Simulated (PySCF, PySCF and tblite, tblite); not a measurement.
# CoH(CO)4 (C4HCoO4): a path driven as pseudorotation, and NMR exchange, part 2 of 2

PySCF and tblite. Atoms count from 0.

## (8) Shieldings, saddle of leg 1: PBE/pcSseg-2+pcSseg-1

Job settings and geometry (Å):

```
{"job": {"kind": "nmr", "xc": "PBE", "basis": {"default": "pcSseg-1", "Co": "pcSseg-2"}, "pop": false}, "charge": 0, "multiplicity": 1}
Co    -0.124126     0.000390     0.186441
H     -0.610066     0.003574     1.560863
C     -0.378258    -0.004607    -1.566523
O     -0.551751    -0.007843    -2.692784
C      1.680185     0.003189     0.550312
O      2.789215     0.004937     0.795668
C     -0.569550     1.705178     0.261743
O     -0.837634     2.811700     0.309215
C     -0.566101    -1.704859     0.270848
O     -0.831915    -2.811659     0.324217
```

Output:

```text
coarse grid: 51472 points
cycle   1  E = -1817.4682262116  dE =  1.886e+01  |g| = 8.786e+00  |ddm| = 4.143e+00
cycle   2  E = -1599.8787077529  dE =  2.176e+02  |g| = 4.596e+01  |ddm| = 2.731e+01
cycle   3  E = -1710.3036274309  dE = -1.104e+02  |g| = 3.103e+01  |ddm| = 1.598e+01
cycle   4  E = -1763.5535546798  dE = -5.325e+01  |g| = 2.488e+01  |ddm| = 1.429e+01
cycle   5  E = -1773.3041028820  dE = -9.751e+00  |g| = 2.216e+01  |ddm| = 5.291e+00
cycle   6  E = -1790.2797100683  dE = -1.698e+01  |g| = 1.857e+01  |ddm| = 1.163e+01
cycle   7  E = -1794.4725262426  dE = -4.193e+00  |g| = 1.603e+01  |ddm| = 6.155e+00
cycle   8  E = -1800.7219765059  dE = -6.249e+00  |g| = 1.436e+01  |ddm| = 6.160e+00
cycle   9  E = -1805.9504526055  dE = -5.228e+00  |g| = 1.267e+01  |ddm| = 5.679e+00
cycle  10  E = -1683.5794431099  dE =  1.224e+02  |g| = 1.984e+01  |ddm| = 7.584e+01
cycle  11  E = -1830.8433829874  dE = -1.473e+02  |g| = 6.730e+00  |ddm| = 7.691e+01
cycle  12  E = -1825.6036273630  dE =  5.240e+00  |g| = 8.245e+00  |ddm| = 4.843e+00
cycle  13  E = -1831.2291032119  dE = -5.625e+00  |g| = 5.995e+00  |ddm| = 4.192e+00
cycle  14  E = -1834.4549402026  dE = -3.226e+00  |g| = 3.908e+00  |ddm| = 2.553e+00
cycle  15  E = -1835.4151013580  dE = -9.602e-01  |g| = 2.002e+00  |ddm| = 1.537e+00
cycle  16  E = -1835.9100578580  dE = -4.950e-01  |g| = 1.395e+00  |ddm| = 1.362e+00
cycle  17  E = -1835.9707844749  dE = -6.073e-02  |g| = 1.062e+00  |ddm| = 4.577e-01
cycle  18  E = -1836.0681049417  dE = -9.732e-02  |g| = 6.111e-01  |ddm| = 4.686e-01
cycle  19  E = -1836.1060608509  dE = -3.796e-02  |g| = 1.386e-01  |ddm| = 2.281e-01
cycle  20  E = -1836.1084751518  dE = -2.414e-03  |g| = 7.991e-02  |ddm| = 1.704e-01
cycle  21  E = -1836.1087119494  dE = -2.368e-04  |g| = 9.347e-02  |ddm| = 9.843e-02
cycle  22  E = -1836.1098444023  dE = -1.132e-03  |g| = 2.149e-02  |ddm| = 4.345e-02
cycle  23  E = -1836.1099429052  dE = -9.850e-05  |g| = 4.723e-03  |ddm| = 1.714e-02
cycle  24  E = -1836.1099459807  dE = -3.076e-06  |g| = 2.780e-03  |ddm| = 4.583e-03
final grid: 108328 points
cycle  25  E = -1836.1099707778  dE =  7.345e-05  |g| = 2.678e-02  |ddm| = 9.694e-03
cycle  26  E = -1836.1004863674  dE =  9.484e-03  |g| = 3.132e-01  |ddm| = 8.708e-02
cycle  27  E = -1836.1100235676  dE = -9.537e-03  |g| = 1.093e-02  |ddm| = 7.808e-02
cycle  28  E = -1836.1100453753  dE = -2.181e-05  |g| = 1.210e-03  |ddm| = 5.824e-03
cycle  29  E = -1836.1100455713  dE = -1.960e-07  |g| = 4.319e-04  |ddm| = 7.571e-04
cycle  30  E = -1836.1100455877  dE = -1.642e-08  |g| = 1.930e-04  |ddm| = 2.500e-04
cycle  31  E = -1836.1100455946  dE = -6.865e-09  |g| = 2.779e-05  |ddm| = 1.183e-04
cycle  32  E = -1836.1100455948  dE = -1.810e-10  |g| = 5.287e-06  |ddm| = 2.680e-05
converged SCF energy = -1836.1100455948

GIAO shielding tensors (ppm)
atom      isotropic    diamagn.    paramagn.     s11        s22        s33       span
  0 Co   -1610.104    2170.966   -3781.070  -2055.494  -1452.004  -1322.814    732.680
  1 H       35.545      29.856       5.689     26.710     39.057     40.868     14.158
  2 C      -33.536     254.491    -288.027   -170.425   -168.574    238.390    408.815
  3 O      -94.065     402.538    -496.603   -334.109   -255.945    307.859    641.967
  4 C      -17.922     252.371    -270.293   -168.523   -156.333    271.092    439.615
  5 O      -67.833     402.764    -470.597   -291.834   -290.744    379.080    670.913
  6 C      -29.831     254.326    -284.157   -177.217   -158.823    246.548    423.765
  7 O      -83.186     401.891    -485.077   -326.286   -242.948    319.677    645.963
  8 C      -29.831     254.327    -284.158   -177.217   -158.822    246.547    423.764
  9 O      -83.182     401.891    -485.073   -326.282   -242.941    319.676    645.958
```

Wall time 68 s (1 thread of Arm Neoverse V1, shared host); peak memory 0.81 GiB.

In short: HOMO -6.04 eV, LUMO -2.37 eV; dipole 0.20 D.

## (9) Shieldings, end: PBE/pcSseg-2+pcSseg-1

Job settings and geometry (Å):

```
{"job": {"kind": "nmr", "xc": "PBE", "basis": {"default": "pcSseg-1", "Co": "pcSseg-2"}, "pop": false}, "charge": 0, "multiplicity": 1}
Co    -0.113266    -0.000811     0.112969
H     -1.176247     0.005187     1.161444
C     -0.720044    -0.009206    -1.580553
O     -1.145963    -0.013629    -2.637206
C      1.571913     0.002051     0.743015
O      2.622732     0.004813     1.183104
C     -0.212493     1.743781     0.201289
O     -0.277169     2.879132     0.258115
C     -0.214156    -1.744253     0.219962
O     -0.279811    -2.878872     0.288898
```

Output:

```text
coarse grid: 51472 points
cycle   1  E = -1817.5232467017  dE =  1.882e+01  |g| = 8.787e+00  |ddm| = 4.171e+00
cycle   2  E = -1604.6794586371  dE =  2.128e+02  |g| = 4.579e+01  |ddm| = 2.525e+01
cycle   3  E = -1712.7819841374  dE = -1.081e+02  |g| = 3.098e+01  |ddm| = 1.626e+01
cycle   4  E = -1766.3285997512  dE = -5.355e+01  |g| = 2.461e+01  |ddm| = 1.248e+01
cycle   5  E = -1781.5367828533  dE = -1.521e+01  |g| = 2.134e+01  |ddm| = 4.913e+00
cycle   6  E = -1793.4627690475  dE = -1.193e+01  |g| = 1.814e+01  |ddm| = 7.385e+00
cycle   7  E = -1803.4166717557  dE = -9.954e+00  |g| = 1.603e+01  |ddm| = 4.977e+00
cycle   8  E = -1805.0276795896  dE = -1.611e+00  |g| = 1.462e+01  |ddm| = 4.614e+00
cycle   9  E = -1820.0130409643  dE = -1.499e+01  |g| = 1.185e+01  |ddm| = 4.538e+00
cycle  10  E = -1727.7932558329  dE =  9.222e+01  |g| = 1.630e+01  |ddm| = 6.628e+01
cycle  11  E = -1805.7483061651  dE = -7.796e+01  |g| = 1.098e+01  |ddm| = 6.576e+01
cycle  12  E = -1800.8591104766  dE =  4.889e+00  |g| = 1.063e+01  |ddm| = 1.195e+01
cycle  13  E = -1827.9307328669  dE = -2.707e+01  |g| = 6.309e+00  |ddm| = 1.017e+01
cycle  14  E = -1818.1643380159  dE =  9.766e+00  |g| = 7.426e+00  |ddm| = 6.646e+00
cycle  15  E = -1827.8976017952  dE = -9.733e+00  |g| = 7.321e+00  |ddm| = 6.664e+00
cycle  16  E = -1833.7804487577  dE = -5.883e+00  |g| = 4.587e+00  |ddm| = 3.843e+00
cycle  17  E = -1834.3634443409  dE = -5.830e-01  |g| = 3.677e+00  |ddm| = 1.463e+00
cycle  18  E = -1834.0112495848  dE =  3.522e-01  |g| = 3.957e+00  |ddm| = 1.179e+00
cycle  19  E = -1835.6278132019  dE = -1.617e+00  |g| = 1.751e+00  |ddm| = 1.097e+00
cycle  20  E = -1835.7226263765  dE = -9.481e-02  |g| = 1.396e+00  |ddm| = 1.312e+00
cycle  21  E = -1836.0114754332  dE = -2.888e-01  |g| = 7.875e-01  |ddm| = 9.884e-01
cycle  22  E = -1836.0434396631  dE = -3.196e-02  |g| = 7.034e-01  |ddm| = 4.289e-01
cycle  23  E = -1836.0575445649  dE = -1.410e-02  |g| = 6.146e-01  |ddm| = 2.377e-01
cycle  24  E = -1836.0940780850  dE = -3.653e-02  |g| = 1.458e-01  |ddm| = 2.098e-01
cycle  25  E = -1836.0957209260  dE = -1.643e-03  |g| = 1.629e-01  |ddm| = 1.672e-01
cycle  26  E = -1836.0981212755  dE = -2.400e-03  |g| = 7.661e-02  |ddm| = 9.988e-02
cycle  27  E = -1836.0992229898  dE = -1.102e-03  |g| = 1.150e-02  |ddm| = 4.700e-02
cycle  28  E = -1836.0992451228  dE = -2.213e-05  |g| = 6.986e-03  |ddm| = 8.991e-03
cycle  29  E = -1836.0992512328  dE = -6.110e-06  |g| = 8.916e-04  |ddm| = 3.308e-03
final grid: 108328 points
cycle  30  E = -1836.0992295429  dE =  1.464e-06  |g| = 3.347e-03  |ddm| = 3.087e-03
cycle  31  E = -1836.0991635409  dE =  6.600e-05  |g| = 2.616e-02  |ddm| = 8.431e-03
cycle  32  E = -1836.0992240160  dE = -6.048e-05  |g| = 7.093e-03  |ddm| = 7.635e-03
cycle  33  E = -1836.0992311696  dE = -7.154e-06  |g| = 4.859e-04  |ddm| = 3.150e-03
cycle  34  E = -1836.0992312225  dE = -5.296e-08  |g| = 5.420e-05  |ddm| = 3.619e-04
cycle  35  E = -1836.0992312229  dE = -4.211e-10  |g| = 1.839e-05  |ddm| = 4.659e-05
converged SCF energy = -1836.0992312229

GIAO shielding tensors (ppm)
atom      isotropic    diamagn.    paramagn.     s11        s22        s33       span
  0 Co   -1650.048    2170.746   -3820.794  -2094.315  -1589.141  -1266.689    827.626
  1 H       33.581      28.702       4.879     26.658     36.026     38.058     11.399
  2 C      -27.316     253.401    -280.717   -167.401   -161.409    246.862    414.263
  3 O      -82.472     402.384    -484.856   -337.726   -244.265    334.574    672.300
  4 C      -27.321     253.400    -280.721   -167.437   -161.413    246.887    414.324
  5 O      -82.520     402.382    -484.902   -337.737   -244.439    334.614    672.351
  6 C      -41.257     256.494    -297.750   -180.924   -164.796    221.949    402.873
  7 O     -108.112     401.438    -509.550   -298.533   -279.550    253.747    552.281
  8 C      -41.256     256.484    -297.741   -180.934   -164.788    221.952    402.886
  9 O     -108.121     401.431    -509.552   -298.529   -279.561    253.728    552.258
```

Wall time 72 s (1 thread of Arm Neoverse V1, shared host); peak memory 0.81 GiB.

Key values: HOMO -6.08 eV, LUMO -2.52 eV; dipole 0.25 D.

## (10) Kinetics and line shapes

Job settings and geometry (Å):

```
{"job": {"charge": 0, "mult": 1, "kind": "path", "smiles": "[H][Co](<-[C-]#[O+])(<-[C-]#[O+])(<-[C-]#[O+])<-[C-]#[O+]", "motion": "berry", "what": "Berry pseudorotation", "centre": 0, "atoms": {"centre": 0, "axial": [1, 2], "pivot": 4}, "study": "path", "level": {"kind": "nmr", "xc": "PBE", "basis": {"default": "pcSseg-1", "Co": "pcSseg-2"}}, "fields": [60, 500, 700], "first": 3, "seed": 523, "refine": {"xc": "PBE0", "basis": "def2-SVP"}, "drives": [{"terms": [["a", [4, 0, 1], 0.5], ["a", [4, 0, 2], 0.5], ["a", [4, 0, 6], -0.5], ["a", [4, 0, 8], -0.5]], "to": 30, "n": 8}]}, "charge": 0, "multiplicity": 1}
Co    -0.000517    -0.000279     0.201930
H     -0.005507     0.002511     1.641250
C      0.002973     0.000087    -1.556703
O      0.004120     0.003838    -2.694980
C      1.791688     0.000566     0.349687
O      2.924240     0.001995     0.464360
C     -0.896690     1.552689     0.333319
O     -1.462504     2.535484     0.432543
C     -0.893199    -1.554601     0.345984
O     -1.455712    -2.537637     0.460094
```

Output:

```text
stationary points (kcal/mol above the start)
  n  kind          group   xTB      DFT    lowest mode
  0  minimum      C3v      0.00     0.00      38.0
  1  saddle       Cs       1.02     5.30     -71.2
  2  minimum      C2v     -0.30    12.02      36.1

GFN2-xTB energies: T/K, barrier G, reaction G (kcal/mol), k forward, k back (1/s)
 150.00     0.73    -0.66    8.1e+11   5.84e+10
 200.00     0.82    -0.63   1.59e+12   2.18e+11
 250.00     0.92    -0.60   2.46e+12   4.95e+11
 298.15     1.02    -0.56   3.32e+12   8.53e+11
 350.00     1.14    -0.53   4.24e+12   1.31e+12
 400.00     1.26    -0.51    5.1e+12   1.79e+12
 500.00     1.52    -0.46   6.74e+12   2.82e+12

PBE/pcSseg-1 Co:pcSseg-2 + D3(BJ) energies: T/K, barrier G, reaction G (kcal/mol), k forward, k back (1/s)
 150.00     5.01    11.66   4.75e+05   3.09e+22
 200.00     5.10    11.69   3.38e+07   1.35e+20
 250.00     5.20    11.73   4.49e+08   5.35e+18
 298.15     5.30    11.76   2.43e+09   6.74e+17
 350.00     5.42    11.79   9.05e+09   1.38e+17
 400.00     5.54    11.81   2.35e+10   4.47e+16
 500.00     5.80    11.86    9.1e+10   9.26e+15
```

Barriers by level (kcal/mol; entropies in cal/(mol K)). Zero-point and thermal terms come from xTB in every row. ΔG‡ leaves symmetry out; the rate counts equivalent paths (a factor of 3); effective ΔG‡, where given, is the barrier that would give that rate by Eyring's equation alone:

```csv
level,ΔE‡,with zero-point,ΔH‡,ΔS‡,ΔG‡ (298 K),ΔE of reaction,k at 298 K (1/s),effective ΔG‡
GFN2-xTB,1.02,0.54,0.11,-3.1,1.02,-0.30,3.3e+12,0.37
PBE/pcSseg-1 Co:pcSseg-2 + D3(BJ),5.30,4.82,4.39,-3.1,5.30,12.02,–,–
```

Where the barrier is not positive, the rates in the log have no meaning.

## (11) What came out

The summary covers parts 1 to 2.

| quantity | value |
| --- | --- |
| barrier (GFN2-xTB) | ΔE‡ 1.0 kcal/mol |
| xTB's saddle at PBE/pcSseg-1 Co:pcSseg-2 + D3(BJ) | 5.3 kcal/mol from the start, 4.8 with zero-point energy |
| stages that failed or stayed incomplete | 1 |

What this shows: On the xTB geometries PBE/pcSseg-1 Co:pcSseg-2 + D3(BJ) finds no proper saddle: the saddle lies below the end, so these points are not stationary on its surface. No rate or coalescence follows from it. The DFT refinement failed, so xTB geometries stand.
